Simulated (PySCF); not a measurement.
**PBE/cc-pVDZ run of GeSiH6O2 (SMILES O[SiH2][O][GeH3])**

What is the vertical ionisation energy of GeSiH6O2 at PBE/cc-pVDZ? 

Program for the calculation: PySCF 2.14.0.

### Step 1. The system as given

GeSiH6O2 has 10 atoms, charge 0, and is taken as a singlet. As SMILES, `O[SiH2][O][GeH3]`. Geometry: relaxed at PBE0-D4/def2-TZVP. This is one conformer, not always the lowest.

Bond lengths: O1–Si2 1.644 Å, Si2–O3 1.628 Å, O3–Ge4 1.779 Å, O1–H5 0.958 Å, Si2–H6 1.482 Å, Si2–H7 1.484 Å, Ge4–H8 1.536 Å, Ge4–H9 1.533 Å, Ge4–H10 1.538 Å. Some angles: O1–Si2–O3 112.9°, Si2–O3–Ge4 133.2°, O1–Si2–H6 104.1°, O1–Si2–H7 110.7°, O3–Si2–H6 110.8°, O3–Si2–H7 106.1°, Si2–O1–H5 117.7°, O3–Ge4–H8 107.9°, O3–Ge4–H9 105.8°, O3–Ge4–H10 108.6°.

### Step 2. A single-point energy at PBE/cc-pVDZ

Contents of job.py:

```python
from pyscf import gto, dft

mol = gto.M(
    atom='''
O       -1.232000       1.292500      -1.194500
Si      -0.170100       1.366700       0.058000
O        0.009600      -0.059300       0.822200
Ge       0.612100      -1.651600       0.304700
H       -2.161700       1.193200      -0.985300
H        1.102700       1.790700      -0.572300
H       -0.637900       2.328200       1.086900
H       -0.584100      -2.461900      -0.216100
H        1.221900      -2.293000       1.556600
H        1.664600      -1.444700      -0.797100
''',
    max_memory=1860,
    basis='cc-pvdz',
    spin=0,
    verbose=3,
)

calc0 = dft.RKS(mol)
calc0.xc = 'pbe'
calc0.grids.level = 4
calc0.conv_tol = 1e-10
calc0.kernel()
if not calc0.converged:
    calc0 = calc0.newton().run(calc0.mo_coeff, calc0.mo_occ)

etot = calc0.e_tot
print('E = %.10f Eh' % etot)
```

Run with:

```bash
$ OMP_NUM_THREADS=1 python job.py
```

The log of the run:

```text
converged SCF energy = -2519.95663091128
E = -2519.9566309113 Eh
```

Run time: 26 s. Hardware: 1 thread of Arm Neoverse V1, shared host; peak memory 0.55 GiB.

### Step 3. The doublet cation, same level

Contents of calc.py:

```python
from pyscf import gto, dft

system = gto.M(
    atom='''
O     -2.328143     2.442471    -2.257278
Si    -0.321442     2.582689     0.109604
O      0.018141    -0.112061     1.553733
Ge     1.156701    -3.121072     0.575800
H     -4.085021     2.254821    -1.861947
H      2.083801     3.383933    -1.081490
H     -1.205456     4.399660     2.053943
H     -1.103789    -4.652317    -0.408370
H      2.309056    -4.333142     2.941548
H      3.145638    -2.730087    -1.506301
''',
    unit='bohr',
    max_memory=1860,
    spin=1,
    charge=1,
    verbose=3,
    basis='cc-pvdz',
)

ks = dft.UKS(system, xc='pbe')
ks.grids.level = 4
ks.conv_tol = 1e-10
ks.kernel()
if not ks.converged:
    ks = ks.newton().run(ks.mo_coeff, ks.mo_occ)

energy = ks.e_tot
print('Final energy', energy)
```

Run with:

```bash
$ OMP_NUM_THREADS=1 python calc.py
```

The log of the run:

```text
converged SCF energy = -2519.59464503819  <S^2> = 0.75254067  2S+1 = 2.0025391
Final energy -2519.594645038186
```

Run time: 71 s. Hardware: 1 thread of Arm Neoverse V1, shared host; peak memory 0.57 GiB.

### Step 4. Outcome

At PBE/cc-pVDZ:

```
                                          quantity           value
                    singlet GeSiH6O2: total energy  -2519.95663 Eh
                   singlet GeSiH6O2: dipole moment          1.36 D
                     singlet GeSiH6O2: HOMO energy        -6.87 eV
                     singlet GeSiH6O2: LUMO energy        -0.52 eV
                   singlet GeSiH6O2: HOMO–LUMO gap         6.34 eV
                      doublet cation: total energy  -2519.59465 Eh
doublet cation: HOMO energy (highest over α and β)       -12.84 eV
 doublet cation: LUMO energy (lowest over α and β)       -12.76 eV
                              doublet cation: ⟨S²⟩           0.753
vertical ionisation energy (to the doublet cation)        9.850 eV
```

In words: The vertical ionisation energy comes to 9.85 eV (950 kJ/mol). −ε(HOMO) before ionisation, 6.87 eV, is 2.98 eV below this ionisation energy. Mulliken charges (doublet cation) run from -0.34 on O3 to +0.53 on Si2.
